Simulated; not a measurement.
# TiW2N3: a closer look at a trial structure

Aim: for this structure of TiW2N3, compute bands, density of states and charges, tighten the relaxation, test it by its phonons and see how the gap depends on the level of theory.

Program: an electronic-structure code. Level of theory: DFT PBE, scalar-relativistic, plane waves, PAW, unless a step names another level. These are calculated values, not measurements.

3 further runs of the same task are left out: 1 that didn't finish, 2 set aside as unsound or not needed. Runs told in other sessions of the task aren't counted.

## 1. Starting point

Symmetry: R32, No. 155, trigonal system. The conventional cell has a = 4.968 Å, b = 4.968 Å, c = 8.442 Å, α = 90.00°, β = 90.00°, γ = 120.00°. Around Ti (site symmetry 32) lie 6 N at 2.17 Å. W (site symmetry 3) is surrounded by 6 N at 2.16 to 2.19 Å. N (site symmetry 2) is surrounded by 4 W at 2.16 to 2.19 Å and 2 Ti at 2.17 Å.

As a file:

```
CELL_PARAMETERS angstrom
2.48377 1.43401 2.81400
-2.48377 1.43401 2.81400
0.00000 -2.86802 2.81400
ATOMIC_POSITIONS crystal
Ti 0.50000 0.50000 0.50000
W 0.16892 0.16892 0.16892
W 0.83108 0.83108 0.83108
N 0.66600 0.00000 0.33400
N 0.00000 0.33400 0.66600
N 0.33400 0.66600 0.00000
```

The cell was relaxed beforehand at this level, from a generated guess; it is a trial structure. At a tolerance of 0.05 Å it has space group R32 (No. 155); it has 10.02 Å³/atom, an uncorrected energy of -0.77 eV/atom over the elements.

## 2. Static run: bands, density of states and charges

Input file input.yaml:

```yaml
crystal:
  lattice:
    - [2.4837741419, 1.4340076695, 2.8139993005]
    - [-2.4837741419, 1.4340076695, 2.8139993005]
    - [0.0, -2.8680153389, 2.8139993005]
  atoms:
    - { symbol: Ti, position: [0.5, 0.5, 0.5] }
    - { symbol: W, position: [0.1689173193, 0.1689173193, 0.1689173193] }
    - { symbol: W, position: [0.8310826807, 0.8310826807, 0.8310826807] }
    - { symbol: "N", position: [0.666000957, 0.0, 0.333999043] }
    - { symbol: "N", position: [0.0, 0.333999043, 0.666000957] }
    - { symbol: "N", position: [0.333999043, 0.666000957, 0.0] }
basis:
  ecutwfc: 420
kpoints:
  mp_grid: { grid: [12, 12, 12] }
  band_path:
    path:
      - [[0.0, 0.0, 0.0], [0.5, 0.5, 0.5], [0.66020677, 0.33979323, 0.5]]
      - [[0.5, -0.33979323, 0.33979323], [0.5, 0.0, 0.0], [0.0, 0.0, 0.0], [0.41989662, -0.41989662, 0.0]]
      - [[0.58010338, 0.0, 0.41989662], [0.5, 0.0, 0.5], [0.0, 0.0, 0.0]]
    npoints: 14
hamiltonian:
  xc: pbe
scf:
  occupations: { method: gaussian, width: 0.1 }
  n_extra_bands: 15
output:
  forces: true
  stress: true
  eigenvalues: true
  populations: true
  dos: { projected: true, de: 0.02, nscf_kmesh: { grid: [15, 15, 15] } }
  bader: true
  write_density: true
  write_potential: true
  elf: true
  volumetric_format: npy
```

Command:

```sh
dft run input.yaml --threads 1 --pin off --max-ram 2560MiB --backend cpu --events-out ev --progress --plain --runs-dir out
```

What it wrote:

```text
Warning: RAYON_NUM_THREADS=1 ignored (pool sized by the plan → 1); use --threads N
scf.n_extra_bands = 15 over 28 filled bands (N_el = 55.0): the run solves 43 bands
Engine: dft, x86_64-unknown-linux-gnu
Pseudopotentials: kind: paw
Pseudopotential: Ti, paw, valence charge 12, recommended cutoff 420 eV (normal), Ti.paw
Pseudopotential: W, paw, valence charge 14, recommended cutoff 420 eV (normal), W.paw
Pseudopotential: N, paw, valence charge 5, recommended cutoff 420 eV (normal), N.paw
Functional definition: PBE
  parameter kappa = 0.804
  parameter beta = 0.06672455060314922
  exchange = pbe_x(kappa = kappa, mu = beta*pi^2/3)
  correlation = pbe_c(beta = beta)
Crystal: 6 atoms, lattice volume = 60.137 Å³
Basis set: ecut = 420 eV, 1191 PW (Γ), exchange–correlation on 54×54×54 points (8 copies of the dense FFT grid, shifted against one another)
Bands: 43, of which v1, the nominal top of the filled ones, is band 28 counted from 1 (27 counted from 0)
Symmetry: 6 space group operations
Space group: R32 (ITA 155), of the structure as read, at distance tolerance 3.9e-5 Å
k-points: 189 of 1728 (time reversal used)
Non-local potential: Ti, projectors of the file, l = 0: 3, l = 1: 2, l = 2: 3, l = 3: 1
Non-local potential: W, projectors of the file, l = 0: 3, l = 1: 2, l = 2: 2, l = 3: 1
Non-local potential: N, projectors of the file, l = 0: 2, l = 1: 2, l = 2: 1
PAW form: soft (Blöchl's): semilocal exchange-correlation on the pseudo side does not see the compensation charge
PAW one-centre angular grid: Ti, 590 points (default); XC on 64 Gauss nodes
PAW one-centre angular grid: W, 590 points (default); XC on 64 Gauss nodes
PAW one-centre angular grid: N, 110 points (default); XC on 64 Gauss nodes
Initial density: superposition of atomic densities (neutral atoms: chi_scale 0, normalization atom), corrected by the library's trained network
Initial wavefunctions: pseudopotential atomic-orbital guess
Functional: x = pbe(κ = 0.804, μ = 0.2195149727645171), c = pbe(β = 0.06672455060314922)
SCF iter   1: F=—  HF=-24425.987912 eV  |F-HF|=—  |Δ(HF+E_count)|=         —  Δρ=1.83e-2  dr2=2.87e-1  ethr=1.77e-3  ⟨swp⟩=5.3  Hψ=34223  notcnv=0  defer=42
preconditioner: auto → Kerker (q_TF=auto, 2.688 Å⁻¹)  [metal: Δε(μ)=0.014 eV  Ē_g=11.707 eV  σ=0.100 eV  W_gap=0.08  n_scr=20 (ndim 8)  ℏωp=26.7 eV  f_vac=0.000  D(μ)=2.23/eV (n_scr^D=20)]
SCF iter   2: F=—  HF=-24425.966577 eV  |F-HF|=—  |Δ(HF+E_count)|=   2.13e-2  Δρ=1.02e-2  dr2=9.80e-2  ethr=5.21e-4  ⟨swp⟩=2.0  Hψ=10598  notcnv=0  defer=408
SCF iter   3: F=—  HF=-24425.955125 eV  |F-HF|=—  |Δ(HF+E_count)|=   1.15e-2  Δρ=1.33e-3  dr2=1.93e-3  ethr=1.78e-4  ⟨swp⟩=2.0  Hψ=8566  notcnv=0  defer=408
SCF iter   4: F=—  HF=-24425.954709 eV  |F-HF|=—  |Δ(HF+E_count)|=   4.16e-4  Δρ=3.15e-4  dr2=4.86e-5  ethr=3.51e-6  ⟨swp⟩=2.0  Hψ=8649  notcnv=0  defer=408
SCF iter   5: F=—  HF=-24425.954880 eV  |F-HF|=—  |Δ(HF+E_count)|=   1.72e-4  Δρ=9.31e-5  dr2=4.82e-6  ethr=8.83e-8  ⟨swp⟩=2.6  Hψ=11179  notcnv=0  defer=1218
SCF iter   6: F=—  HF=-24425.954881 eV  |F-HF|=—  |Δ(HF+E_count)|=   8.63e-7  Δρ=1.90e-5  dr2=1.90e-7  ethr=8.76e-9  ⟨swp⟩=2.6  Hψ=9588  notcnv=0  defer=1222
SCF iter   7: F=-24425.954881 eV  HF=-24425.954881 eV  |F-HF|=2.75e-9  |Δ(HF+E_count)|=   4.93e-8  Δρ=3.71e-6  dr2=9.37e-9  ethr=1.82e-10  ⟨swp⟩=13.3  Hψ=49627  notcnv=0
SCF 1 converged in 7 iterations: F = -24425.954881 eV  dr2 = 9.37e-9
NSCF: frozen V_eff on 101 k-points
NSCF: frozen V_eff on 344 k-points
SCF converged after 7 iterations
Free energy (F): -24425.954881 eV
Harris-Foulkes:  -24425.954881 eV  (|F-HF|=2.75e-9)
Internal energy: -24425.943434 eV  (E = F + TS)
E sigma→0 (E₀):  -24425.949158 eV
Entropy (-TS):   -0.011447 eV (-1.908 meV/atom)
Fermi energy:    20.934997 eV
--- Per-component energies (eV) ---
  E_band       = -188.512906
  E_kinetic    = 1573.914411
  E_local      = -2203.543703  (includes V_loc(G=0)·N_el)
  E_nonlocal   = 141.949021
  E_hartree    = 805.371869
  E_xc         = -815.422534
  E_vxc        = -834.089137  (∫ρ·V_xc dr)
  E_paw        = -18553.689495  (= ΣΔE_a)
  E_vpaw       = -477.487787  (= ΣTr[D̂ρ^β])
  E_aug_tail   = 0.000289  (compensation charges beyond the density's cutoff)
  E_ewald      = -5374.523292
  E_smearing   = -0.011447  (= −TS)
  E_closure    = 0.000000  (closes the sum)
  Σ components = -24425.954881   (vs F -24425.954881, Δ=0.00e0)
--- Forces (eV/Å), atoms counted from 1 ---
  atom   1  Ti    -0.00000000     0.00000000    -0.00000000
  atom   2  W     -0.00000000     0.00000000     0.00429615
  atom   3  W     -0.00000000    -0.00000000    -0.00429615
  atom   4  N     -0.00235908    -0.00408604     0.00000000
  atom   5  N     -0.00235908     0.00408604    -0.00000000
  atom   6  N      0.00471816     0.00000000     0.00000000
  max |Σ_I F_I| component: 1.68e-15 eV/Å
--- Stress (GPa, compression-positive) ---
       -0.017483       0.000000       0.000000
        0.000000      -0.017483      -0.000000
        0.000000      -0.000000      -0.019059
  P = ⅓ Tr σ = -0.0180 GPa (-0.180 kbar)
--- Band table (eV; the first three rows and the last of 189) ---
  k-point 0: bands = ["-54.6870", "-54.6161", "-36.7740", "-19.2569", "-19.0695", "-19.0695", "-19.0306", "-18.6968", "-18.6968", "-13.2303", "-13.0642", "-13.0642", "2.1598", "4.4989", "4.4989", "12.2265", "12.2265", "13.5085", "13.5085", "14.8908", "15.0170", "15.4991", "15.4991", "15.8793", "17.1955", "19.2968", "19.2968", "22.7412", "22.7412", "22.8319", "22.8519", "23.1183", "23.1915", "23.1915", "23.6422", "23.6422", "25.1804", "25.1804", "25.3344", "25.3344", "29.9522", "31.0171", "31.4516"]
  k-point 1: bands = ["-54.6861", "-54.6169", "-36.7740", "-19.2605", "-19.0721", "-19.0674", "-19.0288", "-18.7002", "-18.6943", "-13.2312", "-13.0661", "-13.0636", "2.2210", "4.4586", "4.5239", "12.1161", "12.4212", "13.3974", "13.5956", "14.7031", "15.1990", "15.3557", "15.5440", "15.8965", "17.1785", "19.2002", "19.2911", "22.5836", "22.6129", "22.6924", "23.0836", "23.1774", "23.2947", "23.3838", "23.5885", "23.6265", "24.6940", "25.1117", "25.3519", "25.7498", "29.9486", "31.0826", "31.2126"]
  k-point 2: bands = ["-54.6835", "-54.6195", "-36.7740", "-19.2699", "-19.0778", "-19.0621", "-19.0241", "-18.7103", "-18.6876", "-13.2338", "-13.0706", "-13.0625", "2.3983", "4.4122", "4.5182", "12.1314", "12.6410", "13.2589", "13.6309", "14.6224", "14.9898", "15.3546", "15.6596", "15.8431", "17.1770", "18.9960", "19.2561", "22.2565", "22.3143", "22.5231", "23.2334", "23.3555", "23.4433", "23.4991", "23.6338", "23.9782", "24.2789", "24.8976", "25.3313", "26.0938", "29.8597", "31.0298", "31.2076"]
  k-point 188: bands = ["-54.6665", "-54.6349", "-36.7717", "-19.4370", "-19.1237", "-19.1237", "-18.9330", "-18.6808", "-18.6808", "-13.2568", "-13.0764", "-13.0764", "4.6777", "4.7224", "4.7224", "10.7141", "12.7800", "13.3222", "13.3222", "13.8231", "14.2733", "14.2733", "16.4161", "16.4161", "18.8355", "18.8355", "19.9105", "19.9105", "21.4965", "21.6607", "22.1633", "22.4595", "22.4595", "22.7644", "22.7644", "22.9218", "22.9218", "25.7438", "25.7438", "28.8158", "28.9002", "31.7976", "32.3852"]
--- Löwdin populations: 6 sites ---
  site symbol       q [e]
     0     Ti     11.3364
     1      W     13.1580
     2      W     13.1580
     3      N      5.6890
     4      N      5.6890
     5      N      5.6890
  spilling = 0.005104 (of n_electrons = 55.000000)
--- Bader charges: 6 sites ---
  site symbol  charge [e]  shift [e]
     0     Ti      1.5592     0.0002
     1      W      1.4323     0.0030
     2      W      1.4323     0.0030
     3      N     -1.4746     0.0019
     4      N     -1.4746     0.0019
     5      N     -1.4746     0.0019
  estimated error of the sums over rays = 7.0e-4 e
```

Wall time 6.4 min (1 thread of Intel Xeon at 2.50GHz (Skylake/Cascade Lake), shared host); peak memory 0.81 GiB.

Site by site:

| atom | Löwdin electrons | Bader charge (e) | Bader volume (Å³) |
| --- | --- | --- | --- |
| Ti1 | 11.34 | +1.56 | 8.0 |
| W2 | 13.16 | +1.43 | 12.0 |
| W3 | 13.16 | +1.43 | 12.0 |
| N4 | 5.69 | -1.47 | 9.4 |
| N5 | 5.69 | -1.47 | 9.4 |
| N6 | 5.69 | -1.47 | 9.4 |

The Löwdin counts miss 0.28 of the 55 electrons, which the atomic orbitals do not span, so they are no charges.

From bands.tsv, the levels nearest the Fermi level at the path's corners, in eV from the Fermi level:

```
point  band 24  band 25  band 26  band 27  band 28  band 29  band 30  band 31
    Γ    -5.06    -3.74    -1.64    -1.64     1.81     1.81     1.90     1.92
    T    -4.52    -2.10    -2.10    -1.02    -1.02     0.56     0.73     1.23
   H2    -5.00    -2.81    -2.61    -2.16    -0.54     0.53     0.75     1.74
   H0    -5.00    -2.81    -2.61    -2.16    -0.54     0.53     0.75     1.74
    L    -5.01    -3.27    -2.72    -1.47    -0.19     0.15     1.74     1.75
    Γ    -5.06    -3.74    -1.64    -1.64     1.81     1.81     1.90     1.92
   S0    -4.38    -4.12    -2.64    -2.57     0.58     0.81     1.13     1.49
   S2    -4.38    -4.12    -2.64    -2.57     0.58     0.81     1.13     1.49
    F    -4.48    -4.04    -2.68    -2.52     0.36     0.68     1.09     1.82
    Γ    -5.06    -3.74    -1.64    -1.64     1.81     1.81     1.90     1.92
```

Counts of states by energy window (eV from the Fermi level), total and by projection:

| from | to | total | Ti 3d | W 5d | N 2p |
| --- | --- | --- | --- | --- | --- |
| -8 | -7 | 2.60 | 0.13 | 0.72 | 1.54 |
| -7 | -6 | 4.20 | 0.18 | 1.14 | 2.65 |
| -6 | -5 | 4.26 | 0.34 | 0.84 | 2.90 |
| -5 | -4 | 2.32 | 0.29 | 0.46 | 1.51 |
| -4 | -3 | 1.34 | 0.20 | 0.77 | 0.31 |
| -3 | -2 | 3.48 | 0.72 | 2.11 | 0.36 |
| -2 | -1 | 1.04 | 0.24 | 0.56 | 0.14 |
| -1 | 0 | 0.93 | 0.32 | 0.53 | 0.05 |
| 0 | 1 | 3.15 | 0.92 | 1.68 | 0.39 |
| 1 | 2 | 5.09 | 1.81 | 2.21 | 0.70 |
| 2 | 3 | 7.44 | 2.67 | 3.02 | 0.97 |
| 3 | 4 | 3.94 | 1.04 | 1.65 | 0.92 |
| 4 | 5 | 3.14 | 0.44 | 1.34 | 1.07 |
| 5 | 6 | 1.15 | 0.07 | 0.35 | 0.40 |

A further 35 or so states lie below the table's range.

Axes a, b and c in the maps are those of this run's conventional cell (a, b, c = 4.968, 4.968, 8.442 Å).

Density in a lattice plane of the grid's cell (edges 4.97 and 8.44 Å, at 0.000 of the third edge), which holds Ti and W and N.

Values in e/Å³, 12 rows by 8 columns:
```
2.64 0.94 0.87 1.07 0.37 0.17 0.21 0.79
3.88 3.58 0.35 0.25 0.28 0.29 0.41 3.53
2.94 1.01 0.86 1.02 0.36 0.17 0.22 0.87
0.29 0.48 2.77 3.46 0.63 0.11 0.13 0.23
2.28 0.62 0.82 1.07 0.39 0.19 0.16 0.50
9.93 3.40 0.24 0.27 0.36 0.33 0.29 3.41
2.28 0.62 0.82 1.07 0.39 0.19 0.16 0.50
0.29 0.48 2.77 3.46 0.63 0.11 0.13 0.23
2.94 1.01 0.86 1.02 0.36 0.17 0.22 0.87
3.88 3.58 0.35 0.25 0.28 0.29 0.41 3.53
2.64 0.94 0.87 1.07 0.37 0.17 0.21 0.79
0.33 0.50 2.71 3.50 0.65 0.11 0.13 0.26
```
Columns run along the first of these edges and rows up along the second, over one cell in 8 and 12 even steps from the bottom left corner. Atoms in the plane (fractional): Ti at (0.00, 0.50), W at (1.00, 0.17), W at (1.00, 0.83), N at (0.33, 0.33), N at (0.33, 0.67), N at (0.33, 0.00).

ELF in the same plane.

Ten even steps from ' ' (0.01) to '@' (0.81):
```
--::==@@%%%%@@##::........::
%%##--==####**==--====::--##
..####::..::::--++####==##**
--##**::::------++##**--**##
%%**::**@@@@%%++::::::..::**
::::**@@##++@@%%::    ....::
::::##@@++::%%%%::      ..::
==::::%%@@@@%%++::....    ::
**##--::++++==--++**==..--##
  ++**......::==##%%**::**++
**##--::++++==--++**==..--##
==::::%%@@@@%%++::....    ::
::::##@@++::%%%%::      ..::
::::**@@##++@@%%::    ....::
%%**::**@@@@%%++::::::..::**
--##**::::------++##**--**##
..####::..::::--++####==##**
%%##--==####**==--====::--##
--::==@@%%%%@@##::........::
----##@@--..%%%%::    ....::
```
Columns run along the first of these edges and rows up along the second, over one cell in 14 and 20 even steps from the bottom left corner. Atoms in the plane (fractional): Ti at (0.00, 0.50), W at (1.00, 0.17), W at (1.00, 0.83), N at (0.33, 0.33), N at (0.33, 0.67), N at (0.33, 0.00).

Both are smooth fields of the valence electrons: close to the nuclei they are not physical.

The highest ELF values outside the cores: 0.83 beside N, off the lines to its neighbours, 0.7 Å from N; 0.83 in the shell around N, 0.7 Å from N; 0.69 between the atoms, 1.6 Å from W.

## 3. A stricter relaxation, on the response runs' mesh and smearing

Input file input.yaml:

```yaml
crystal:
  lattice:
    - [2.4837741419, 1.4340076695, 2.8139993005]
    - [-2.4837741419, 1.4340076695, 2.8139993005]
    - [0.0, -2.8680153389, 2.8139993005]
  atoms:
    - { symbol: Ti, position: [0.5, 0.5, 0.5] }
    - { symbol: W, position: [0.1689173193, 0.1689173193, 0.1689173193] }
    - { symbol: W, position: [0.8310826807, 0.8310826807, 0.8310826807] }
    - { symbol: "N", position: [0.666000957, 0.0, 0.333999043] }
    - { symbol: "N", position: [0.0, 0.333999043, 0.666000957] }
    - { symbol: "N", position: [0.333999043, 0.666000957, 0.0] }
basis:
  ecutwfc: 420
kpoints:
  mp_grid: { grid: [12, 12, 12] }
hamiltonian:
  xc: pbe
scf:
  occupations: { method: fermi_dirac, width: 0.15 }
output:
  forces: true
  stress: true
  eigenvalues: true
relax:
  adjacent_minimum: "off"
  f_tol: 0.001
  max_steps: 60
  cell: { stress_tol: 0.01 }
```

Command:

```sh
dft run input.yaml --threads 1 --pin off --max-ram 2560MiB --backend cpu --events-out ev --progress --plain --runs-dir out
```

What it wrote, shortened:

```text
Warning: RAYON_NUM_THREADS=1 ignored (pool sized by the plan → 1); use --threads N
band count auto-derived: 35 (N_el = 55.0; filled up to band 28; 34 by the electrons, moments and atoms)
[...]
[... 5 set-up lines as earlier in the session ...]
[...]
Crystal: 6 atoms, lattice volume = 60.137 Å³
Basis set: ecut = 420 eV, 1191 PW (Γ), exchange–correlation on 54×54×54 points (8 copies of the dense FFT grid, shifted against one another)
Bands: 35, of which v1, the nominal top of the filled ones, is band 28 counted from 1 (27 counted from 0)
[... 1 set-up line as earlier in the session ...]
[...]
--- Band table (eV; the first three rows and the last of 189) ---
[...]
--- Relaxed structure (5 steps of the walk, 5 accepted, 1 SCFs on fresh bases) ---
  F+E_penalty+E_count = -24426.02796526 eV   max|allowed force component| = 5.198e-5 eV/Å   (the final SCF, on the basis selected at the relaxed cell)
  cell:  # Å, volume = 60.1731 Å³
    - [2.483947114317627, 1.4341075351207506, 2.8153173175660484]
    - [-2.483947114317627, 1.4341075351207506, 2.8153173175660484]
    - [-1.5162859174174714e-34, -2.8682150701914777, 2.81531731759153]
  atoms:
    - { symbol: Ti, position: [0.49999999999999994, 0.49999999999999994, 0.49999999999999994] }
    - { symbol: W, position: [0.1687816457474593, 0.1687816457474593, 0.16878164574745932] }
    - { symbol: W, position: [0.8312183542525403, 0.8312183542525403, 0.8312183542525404] }
    - { symbol: N, position: [0.6658938594107596, -2.220446049250313e-16, 0.33410614058924004] }
    - { symbol: N, position: [-1.1102230246251565e-16, 0.33410614058924004, 0.6658938594107597] }
    - { symbol: N, position: [0.33410614058924015, 0.6658938594107597, -5.551115123125783e-17] }
```

Wall time 7.7 min (1 thread of Intel Xeon at 2.50GHz (Skylake/Cascade Lake), shared host); peak memory 0.6 GiB.

Step by step:

```csv
step,E - E(step 1) (eV/cell),largest force component (eV/Å),pressure (GPa),volume (Å³)
1,0.0000,0.0353,0.23,60.14
2,0.0001,0.0170,-0.02,60.17
3,0.0000,0.0022,-0.01,60.17
4,0.0000,0.0016,0.00,60.17
5,0.0000,0.0001,0.00,60.17
6,-0.0001,0.0001,0.00,60.17
```

Step 1 is the start. Step 6 repeats the geometry before it on a plane-wave basis chosen anew for that cell, so its energy need not be comparable with the rows above.

Lengths and angles in the start's conventional setting:

|  | before | after | change |
| --- | --- | --- | --- |
| a (Å) | 4.968 | 4.968 | 0.0 % |
| b (Å) | 4.968 | 4.968 | 0.0 % |
| c (Å) | 8.442 | 8.446 | 0.0 % |
| volume (Å³/atom) | 10.02 | 10.03 | +0.1 % |
| shortest distance (Å) | 2.159 | 2.160 | 0.0 % |
| space group (0.01 Å) | R32 | R32 | same |

The run keeps the 6 symmetry operations of the start, so it could not have lowered the symmetry.

(Part 1 of 2 ends here.)
